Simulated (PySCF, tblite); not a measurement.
**C6H14BNO2: geometry, infrared bands and NMR shifts**

What infrared bands and NMR shifts should C6H14BNO2 (`CC(C)O[B@@H-](C#N)[O+](C)C`) show?

Programs: tblite 0.8.0 and PySCF 2.14.0, with density-fitted response routines of our own. Each step states its level of theory. These are calculated values for one molecule in the gas phase, unless marked as measured. Atoms count from 0, in the outputs and in this text.

### 1 The molecule as given

24 atoms, charge 0, multiplicity 1; geometry from: force field or distance geometry start.

Bonds of the start (Å): C0–C1 1.53, C1–C2 1.50, C1–O3 1.38, O3–B4 1.46, B4–C5 1.55, C5–N6 1.15, B4–O7 1.44, O7–C8 1.37, O7–C9 1.38, C0–H10 1.10, C0–H11 1.11, C0–H12 1.11, C1–H13 1.12, C2–H14 1.09, C2–H15 1.11, C2–H16 1.13, B4–H17 1.22, C8–H18 1.13, C8–H19 1.11, C8–H20 1.11, C9–H21 1.11, C9–H22 1.11, C9–H23 1.12.

### 2 Optimising the geometry with GFN2-xTB

The job: settings as JSON, then the geometry in Å.

```
{"job": {"kind": "relax", "xc": "GFN2-xTB", "basis": "xTB"}, "charge": 0, "multiplicity": 1}
C     -2.118200    -0.300800     1.053500
C     -1.435000     0.004800    -0.276600
C     -2.482300     0.010100    -1.356800
O     -0.687400     1.165300    -0.249200
B      0.727800     0.923900    -0.532300
C      1.551200     2.166800    -0.098400
N      2.173500     3.089400     0.209700
O      1.261900    -0.315100    -0.035700
C      1.648900    -0.353200     1.275700
C      2.175400    -0.867300    -0.912300
H     -1.423600    -0.542300     1.869700
H     -2.795000     0.528100     1.356800
H     -2.774100    -1.185000     0.906900
H     -0.767500    -0.861200    -0.516400
H     -2.238600    -0.645300    -2.189800
H     -2.775800     1.040400    -1.652000
H     -3.410500    -0.415700    -0.868700
H      0.775100     0.833400    -1.745300
H      2.599600     0.231300     1.419000
H      0.911600     0.033800     2.006700
H      1.893200    -1.409500     1.520900
H      1.763900    -0.785800    -1.935800
H      3.166600    -0.364000    -0.901800
H      2.247600    -1.962300    -0.673600
```

Started as:

```bash
> OMP_NUM_THREADS=1 python probes_run.py task.json out
```

This one command runs all jobs of the session in turn.

The program printed:

```text
step      E/eV     max force
  0    -876.32556    3.983
  1    -876.75132    3.032
  2    -876.66930    8.016
  3    -877.05356    1.498
  4    -877.15053    1.305
  5    -877.26119    1.651
  6    -877.33580    0.886
  7    -877.37859    0.698
  8    -877.43353    1.513
  9    -877.48353    1.646
 10    -877.52650    0.788
 11    -877.54892    0.295
 12    -877.56782    0.516
 13    -877.58436    0.697
 14    -877.59704    0.635
 15    -877.60888    0.448
 16    -877.61972    0.228
 17    -877.62828    0.189
 18    -877.63548    0.379
 19    -877.64300    0.179
 20    -877.65175    0.225
 21    -877.66279    0.359
 22    -877.67502    0.328
 23    -877.68613    0.299
 24    -877.69564    0.236
 25    -877.70415    0.237
 26    -877.71102    0.325
 27    -877.71686    0.249
 28    -877.72126    0.153
 29    -877.72497    0.170
 30    -877.72905    0.264
 31    -877.73426    0.293
 32    -877.74101    0.227
 33    -877.74927    0.247
 34    -877.75801    0.371
 35    -877.76669    0.333
 36    -877.77394    0.177
 37    -877.77909    0.164
 38    -877.78458    0.285
 39    -877.79048    0.193
 40    -877.79495    0.181
 41    -877.79856    0.173
 42    -877.80202    0.208
 43    -877.80486    0.115
 44    -877.80705    0.255
 45    -877.80897    0.099
 46    -877.81081    0.099
 47    -877.81275    0.117
 48    -877.81451    0.143
 49    -877.81605    0.146
 50    -877.81780    0.093
 51    -877.81986    0.138
 52    -877.82208    0.205
 53    -877.82419    0.197
 54    -877.82619    0.163
 55    -877.82832    0.102
 56    -877.83069    0.115
 57    -877.83304    0.299
 58    -877.83514    0.234
 59    -877.83738    0.179
 60    -877.84014    0.117
 61    -877.84279    0.139
 62    -877.84537    0.208
 63    -877.84739    0.181
 64    -877.84903    0.092
 65    -877.85067    0.095
 66    -877.85230    0.117
 67    -877.85390    0.116
 68    -877.85535    0.071
 69    -877.85686    0.082
 70    -877.85895    0.101
 71    -877.86130    0.103
 72    -877.86333    0.097
 73    -877.86475    0.080
 74    -877.86566    0.057
 75    -877.86630    0.049
 76    -877.86677    0.044
 77    -877.86720    0.047
 78    -877.86765    0.067
 79    -877.86815    0.049
 80    -877.86867    0.043
 81    -877.86900    0.046
 82    -877.86973    0.065
 83    -877.87089    0.093
 84    -877.87248    0.093
 85    -877.87387    0.087
 86    -877.87497    0.073
 87    -877.87589    0.062
 88    -877.87689    0.065
 89    -877.87792    0.066
 90    -877.87870    0.056
 91    -877.87917    0.045
 92    -877.87951    0.093
 93    -877.87983    0.035
 94    -877.88021    0.040
 95    -877.88045    0.029
 96    -877.88067    0.045
 97    -877.88101    0.050
 98    -877.88152    0.052
 99    -877.88228    0.070
100    -877.88330    0.079
101    -877.88451    0.063
102    -877.88569    0.064
103    -877.88658    0.071
104    -877.88722    0.056
105    -877.88789    0.063
106    -877.88868    0.052
107    -877.88976    0.059
108    -877.89059    0.070
109    -877.89144    0.081
110    -877.89225    0.067
111    -877.89325    0.063
112    -877.89437    0.064
113    -877.89533    0.060
114    -877.89592    0.046
115    -877.89630    0.045
116    -877.89656    0.037
117    -877.89684    0.030
118    -877.89699    0.028
119    -877.89710    0.027
120    -877.89722    0.027
121    -877.89744    0.036
122    -877.89777    0.072
123    -877.89809    0.045
124    -877.89832    0.055
125    -877.89847    0.024
126    -877.89860    0.021
127    -877.89874    0.037
128    -877.89887    0.042
129    -877.89899    0.035
130    -877.89910    0.023
131    -877.89927    0.028
132    -877.89952    0.043
133    -877.89986    0.055
134    -877.90021    0.045
135    -877.90057    0.051
136    -877.90101    0.059
137    -877.90163    0.070
138    -877.90245    0.095
139    -877.90320    0.084
140    -877.90363    0.046
141    -877.90386    0.030
142    -877.90402    0.034
143    -877.90415    0.036
144    -877.90430    0.031
145    -877.90445    0.022
146    -877.90455    0.025
147    -877.90466    0.038
148    -877.90479    0.025
149    -877.90491    0.024
150    -877.90505    0.025
151    -877.90520    0.034
152    -877.90535    0.049
153    -877.90547    0.032
154    -877.90556    0.019
155    -877.90564    0.017
156    -877.90570    0.020
157    -877.90576    0.020
158    -877.90582    0.018
159    -877.90590    0.021
160    -877.90602    0.026
161    -877.90619    0.033
162    -877.90643    0.038
163    -877.90671    0.040
164    -877.90700    0.040
165    -877.90728    0.034
166    -877.90753    0.031
167    -877.90773    0.025
168    -877.90787    0.021
169    -877.90797    0.021
170    -877.90806    0.021
171    -877.90812    0.019
172    -877.90818    0.014
173    -877.90822    0.015
174    -877.90826    0.012
175    -877.90829    0.012
176    -877.90832    0.012
177    -877.90834    0.010
```

Relaxation path: (not every step is listed) (the energy doesn't fall at every step)

```
step  energy from step 0 (eV)  largest force (eV/Å)
   0                   0.0000                3.9828
   1                  -0.4258                3.0316
   2                  -0.3437                8.0160
   3                  -0.7280                1.4978
   4                  -0.8250                1.3049
   5                  -0.9356                1.6507
   6                  -1.0102                0.8856
   7                  -1.0530                0.6977
   8                  -1.1080                1.5127
  24                  -1.3701                0.2361
  40                  -1.4694                0.1810
  56                  -1.5051                0.1151
  72                  -1.5378                0.0970
  88                  -1.5513                0.0646
 104                  -1.5617                0.0557
 120                  -1.5717                0.0273
 136                  -1.5755                0.0588
 152                  -1.5798                0.0486
 168                  -1.5823                0.0209
 172                  -1.5826                0.0136
 173                  -1.5827                0.0147
 174                  -1.5827                0.0122
 175                  -1.5827                0.0121
 176                  -1.5828                0.0117
 177                  -1.5828                0.0097
```

Distances of close pairs at the start and the end, largest changes first:

```
  bond  before (Å)  after (Å)  change (Å)
 B4–O7       1.438      2.248      +0.811
 O3–B4       1.463      1.337      -0.126
C2–H16       1.132      1.087      -0.045
 O7–C8       1.368      1.410      +0.042
 C1–O3       1.381      1.416      +0.035
B4–H17       1.217      1.183      -0.034
C8–H18       1.125      1.095      -0.030
 O7–C9       1.381      1.410      +0.029
```

The final coordinates are the input of the step that follows.

### 3 Infrared spectrum with GFN2-xTB

The job: settings as JSON, then the geometry in Å.

```
{"job": {"kind": "ir", "xc": "GFN2-xTB", "basis": "xTB"}, "charge": 0, "multiplicity": 1}
C     -2.368405    -0.413935     1.091692
C     -1.794545    -0.110484    -0.290195
C     -2.834590     0.566976    -1.181684
O     -0.680194     0.747459    -0.126921
B      0.348999     0.789268    -0.979089
C      1.407577     1.881272    -0.727321
N      2.249687     2.643270    -0.559034
O      1.664488    -0.762871    -0.022048
C      1.812309    -0.444845     1.343846
C      2.902618    -0.899607    -0.682415
H     -1.627197    -0.918720     1.706426
H     -2.653620     0.513769     1.582176
H     -3.242549    -1.053148     1.002275
H     -1.465722    -1.045842    -0.765872
H     -2.400820     0.790066    -2.153773
H     -3.162279     1.498360    -0.725487
H     -3.694403    -0.083222    -1.319297
H      0.363467     0.227190    -2.020267
H      2.397267     0.471443     1.475510
H      0.811187    -0.290308     1.739323
H      2.302213    -1.266825     1.878119
H      2.684233    -1.124916    -1.723834
H      3.487241     0.024620    -0.626091
H      3.481304    -1.719204    -0.241554
```

The program printed:

```text
mode    cm-1     km/mol
  1      11.4      0.41
  2      52.8      2.37
  3      70.6      4.48
  4      85.2     18.93
  5      93.7      3.75
  6     112.7      8.73
  7     141.1      4.81
  8     160.1     18.93
  9     180.8      0.09
 10     206.2      1.51
 11     211.6     11.35
 12     229.9     24.04
 13     276.3     15.73
 14     282.3     27.06
 15     329.3      1.36
 16     413.1      3.35
 17     420.8     12.14
 18     442.8      3.59
 19     456.4      1.64
 20     516.5      1.16
 21     807.1    151.79
 22     862.5      8.25
 23     872.4     17.70
 24     937.9      0.92
 25     947.5     46.23
 26     953.3      7.59
 27     970.6      1.84
 28    1070.7     22.22
 29    1072.1     28.80
 30    1115.3      8.47
 31    1122.9     43.32
 32    1145.1     17.39
 33    1150.6     42.75
 34    1154.8      5.01
 35    1175.2     18.02
 36    1221.3     15.61
 37    1288.7    394.44
 38    1309.8      9.52
 39    1323.0      6.92
 40    1392.9      9.98
 41    1400.8      2.42
 42    1406.2      2.68
 43    1407.9      0.28
 44    1461.5      0.40
 45    1468.7     12.53
 46    1475.2      3.34
 47    1477.3      4.00
 48    1483.5      5.51
 49    1486.2      0.59
 50    1488.3      0.67
 51    1499.1      4.33
 52    2361.6     42.65
 53    2507.8    143.42
 54    2872.3     57.37
 55    2923.3     65.29
 56    2923.7     27.73
 57    2943.3     13.35
 58    2946.2     52.14
 59    3035.3     12.92
 60    3037.7     11.98
 61    3039.6      7.66
 62    3040.6     21.24
 63    3041.3     26.87
 64    3042.6     24.74
 65    3043.9     20.40
 66    3047.5     62.95
```

The strongest bands and the atoms that carry them (share of the mass-weighted mode):

```
cm⁻¹  km/mol                                atoms
 807   151.8                    H17 73 %, B4 16 %
 948    46.2  C9 27 %, C8 26 %, O7 20 %, H21 11 %
1289   394.4                     B4 54 %, O3 35 %
2508   143.4                             H17 93 %
2872    57.4                             H13 93 %
2923    65.3                   H20 75 %, H18 13 %
2946    52.1         H18 47 %, H22 30 %, H20 10 %
3048    63.0                   H12 68 %, H16 25 %
```

The optimised geometry no longer has the bonds of the starting formula, so what follows describes that rearranged structure.

### 4 Shielding tensors: PBE0/pcSseg-1

The job, as its differences from that of step 3:

```diff
@@ -1,2 +1,2 @@
-{"job": {"kind": "ir", "xc": "GFN2-xTB", "basis": "xTB"}, "charge": 0, "multiplicity": 1}
+{"job": {"kind": "nmr", "xc": "PBE0", "basis": "pcSseg-1"}, "charge": 0, "multiplicity": 1}
 C     -2.368405    -0.413935     1.091692
```

Level: GIAO PBE0/pcSseg-1 NMR shielding, non-relativistic, gas phase.

The program printed:

```text
coarse grid: 19520 points
cycle   1  E = -466.3374260166  dE =  9.538e-01  |g| = 7.588e-01  |ddm| = 4.046e+00
cycle   2  E = -466.1956943242  dE =  1.417e-01  |g| = 1.160e+00  |ddm| = 1.454e+00
cycle   3  E = -466.4451424694  dE = -2.494e-01  |g| = 1.779e-01  |ddm| = 9.383e-01
cycle   4  E = -466.4501988875  dE = -5.056e-03  |g| = 9.449e-02  |ddm| = 1.478e-01
cycle   5  E = -466.4519084607  dE = -1.710e-03  |g| = 3.016e-02  |ddm| = 6.632e-02
cycle   6  E = -466.4520904291  dE = -1.820e-04  |g| = 5.966e-03  |ddm| = 2.213e-02
cycle   7  E = -466.4520968433  dE = -6.414e-06  |g| = 2.405e-03  |ddm| = 5.831e-03
final grid: 187072 points
cycle   8  E = -466.5317162236  dE = -6.074e-05  |g| = 1.462e-02  |ddm| = 3.745e-02
cycle   9  E = -466.5316707196  dE =  4.550e-05  |g| = 2.172e-02  |ddm| = 2.157e-02
cycle  10  E = -466.5317558635  dE = -8.514e-05  |g| = 3.460e-03  |ddm| = 1.413e-02
cycle  11  E = -466.5317584399  dE = -2.576e-06  |g| = 9.075e-04  |ddm| = 2.611e-03
cycle  12  E = -466.5317585992  dE = -1.593e-07  |g| = 2.342e-04  |ddm| = 6.573e-04
cycle  13  E = -466.5317586096  dE = -1.036e-08  |g| = 6.110e-05  |ddm| = 1.971e-04
cycle  14  E = -466.5317586104  dE = -8.308e-10  |g| = 2.041e-05  |ddm| = 6.328e-05
converged SCF energy = -466.5317586104

GIAO shielding tensors (ppm)
atom      isotropic    diamagn.    paramagn.     s11        s22        s33       span
  0 C      160.724     248.492     -87.767    143.648    153.295    185.229     41.581
  1 C      111.851     240.218    -128.367     82.363     95.267    157.924     75.561
  2 C      158.775     247.911     -89.136    137.408    152.647    186.271     48.863
  3 O      142.571     400.623    -258.052     -7.002    126.672    308.043    315.045
  4 B       78.985     195.505    -116.520     47.349     81.485    108.123     60.774
  5 C       56.563     265.610    -209.047    -58.847    -57.906    286.441    345.288
  6 N      -67.533     341.061    -408.593   -252.050   -230.361    279.814    531.864
  7 O      323.088     403.187     -80.099    297.581    324.003    347.679     50.099
  8 C      128.404     249.224    -120.820     97.974    103.412    183.825     85.851
  9 C      126.611     244.115    -117.504     95.584     99.815    184.434     88.851
 10 H       30.164      32.133      -1.969     25.497     29.525     35.471      9.974
 11 H       30.272      30.742      -0.470     27.727     28.255     34.833      7.106
 12 H       30.674      29.700       0.974     26.455     28.366     37.203     10.749
 13 H       27.501      33.202      -5.700     24.780     28.149     29.575      4.795
 14 H       30.358      29.977       0.381     26.103     29.147     35.823      9.721
 15 H       30.370      29.506       0.864     27.563     28.602     34.945      7.382
 16 H       30.666      28.471       2.195     26.455     28.191     37.353     10.898
 17 H       27.551      33.618      -6.067     25.351     28.150     29.153      3.802
 18 H       28.439      33.086      -4.648     24.993     27.348     32.975      7.981
 19 H       27.914      34.177      -6.263     22.883     28.309     32.551      9.668
 20 H       28.548      30.711      -2.163     25.055     25.937     34.652      9.597
 21 H       28.171      30.174      -2.003     24.240     25.658     34.614     10.374
 22 H       28.232      29.989      -1.756     24.111     27.556     33.030      8.919
 23 H       28.437      28.153       0.284     24.507     25.821     34.982     10.475
```

Run time: 2.1 min. Hardware: 1 thread of Arm Neoverse N1, shared host; peak memory 1.1 GiB.

The references, computed at this level on geometries of the same kind, shield at (ppm): ¹H TMS 31.72, ¹³C TMS 186.9, ¹⁵N NH3 267.7, ¹⁷O H2O 336.1, ¹¹B BF3·OEt2 100.1. Their shielding less the atom's gives the shift. The references are single molecules in the gas phase, so shifts against H2O, NH3, PH3, H3PO4 or CFCl3 are not on the usual liquid scales and can be off by tens of ppm. Each atom is listed at this fixed geometry, with no averaging over motion; a spectrum would average atoms that exchange fast.

```
atoms  σ (ppm)  δ (ppm)
   C5     56.6    130.4
   C1    111.9     75.1
   C9    126.6     60.3
   C8    128.4     58.5
   C2    158.8     28.1
   C0    160.7     26.2
  H13    27.50     4.22
  H17    27.55     4.17
  H19    27.91     3.80
  H21    28.17     3.55
  H22    28.23     3.48
  H23    28.44     3.28
  H18    28.44     3.28
  H20    28.55     3.17
  H10    30.16     1.55
  H11    30.27     1.45
  H14    30.36     1.36
  H15    30.37     1.35
  H16    30.67     1.05
  H12    30.67     1.04
   O3    142.6    193.5
   O7    323.1     13.0
   B4     79.0     21.1
   N6    -67.5    335.3
```

Charges from the same density, by scheme (e):

```
atoms  Mulliken    IAO  Hirshfeld  ESP fit
   C0     -0.22  -0.42      -0.12    -0.63
   C1     -0.07   0.11       0.07     0.67
   C2     -0.23  -0.43      -0.12    -0.59
   O3     -0.48  -0.37      -0.15    -0.46
   B4      0.53   0.19       0.17     0.28
   C5     -0.09   0.03       0.01     0.28
   N6     -0.26  -0.23      -0.22    -0.46
   O7     -0.55  -0.32      -0.08    -0.11
   C8     -0.07  -0.21      -0.04    -0.34
   C9     -0.05  -0.21      -0.03    -0.37
```

Mayer bond orders: C0–C1 1.04, C1–C2 1.04, C1–O3 0.82, O3–B4 1.22, B4–C5 0.88, C5–N6 2.92, B4–O7 0.14, O7–C8 0.89, O7–C9 0.89.

The fields below are evaluated on a grid from the run's orbitals.

Frontier orbitals at PBE0/pcSseg-1, with the share of their density that lies nearest to each atom:

```
orbital  energy (eV)                                    lies on
   HOMO        -8.17  O7 51 %; O3 9 %; 4 H atoms about 6 % each
   LUMO        -0.63                  B4 30 %; N6 22 %; C5 18 %
```

ELF in a plane through or near 8 of the atoms.

Ten even steps from '0' (0.00) to '9' (1.00):
```
0000000000000000000000000000
0000000000000000000000000000
0000000000000000000000000000
0000000000000110002430000000
0000000000007983039992000000
0000000000029996069993000000
0000156200039994029984210000
0000699720017762015436641000
0000699941212332248438872000
0000268757881243524856751000
0000025357382022442511100000
0000011027750000389641000000
0000000135420000363599500000
0000001898433004984799820000
0000006999623008997699710000
0000006999500008996245200000
0000000675100001651000000000
0000000000000000000000000000
0000000000000000000000000000
0000000000000000000000000000
```
The map spans 12.6 Å across and 9.5 Å up, centred on the molecule. Atoms in the plane (x, y in Å): C1 (1.8, 0.0), C2 (2.9, 1.0), O7 (-1.7, -0.3), H10 (1.5, -2.1), H12 (3.1, -1.7), H14 (2.5, 2.0), H20 (-2.5, -2.2), H22 (-3.4, 0.7).

On the surface of density 0.002 e/bohr³ the electrostatic potential runs from -1.88 V near N6 to 0.92 V near H23.

### 5 Summary of results

| quantity | value |
| --- | --- |
| strongest single infrared mode (GFN2-xTB) | 1289 cm⁻¹, 394 km/mol |
| zero-point energy (GFN2-xTB) | 123.6 kcal/mol |
| ¹³C shifts against TMS (PBE0/pcSseg-1) | 130.4, 75.1, 60.3, 58.5, 28.1, 26.2 ppm |
| ¹H shifts against TMS (PBE0/pcSseg-1) | 4.22, 4.17, 3.80, 3.55, 3.48, 3.28, 3.28, 3.17, 1.55, 1.45, 1.36, 1.35, 1.05, 1.04 ppm |
| ¹⁷O shifts against H2O (PBE0/pcSseg-1) | 193.5, 13.0 ppm |
| ¹¹B shifts against BF3·OEt2 (PBE0/pcSseg-1) | 21.1 ppm |
| ¹⁵N shifts against NH3 (PBE0/pcSseg-1) | 335.3 ppm |
| surface potential, least and greatest | -1.88 V and 0.92 V |

**Reading.** Over 177 steps the energy fell by 1.583 eV; of the close pairs, B4–O7 changed most, 1.438 to 2.248 Å. No mode is imaginary among the 66: a minimum at this level. The strongest single mode, at 1289 cm⁻¹, moves mainly B4 and O3. GFN2-xTB is a fitted tight-binding method: band positions and strengths are rough. Its intensities can rank the bands wrongly. The structure rearranged or came apart on optimisation; the results belong to the end geometry, not to the formula as drawn. Shifts at one fixed geometry are not the observed spectrum, which averages over the motion. At PBE0/pcSseg-1: Shielding is most anisotropic at N6 (span 532 ppm, paramagnetic term -409 ppm). At PBE0/pcSseg-1, counted by nearest atom on the grid, the HOMO lies on O7 51 %; O3 9 %, the LUMO on B4 30 %; N6 22 %.
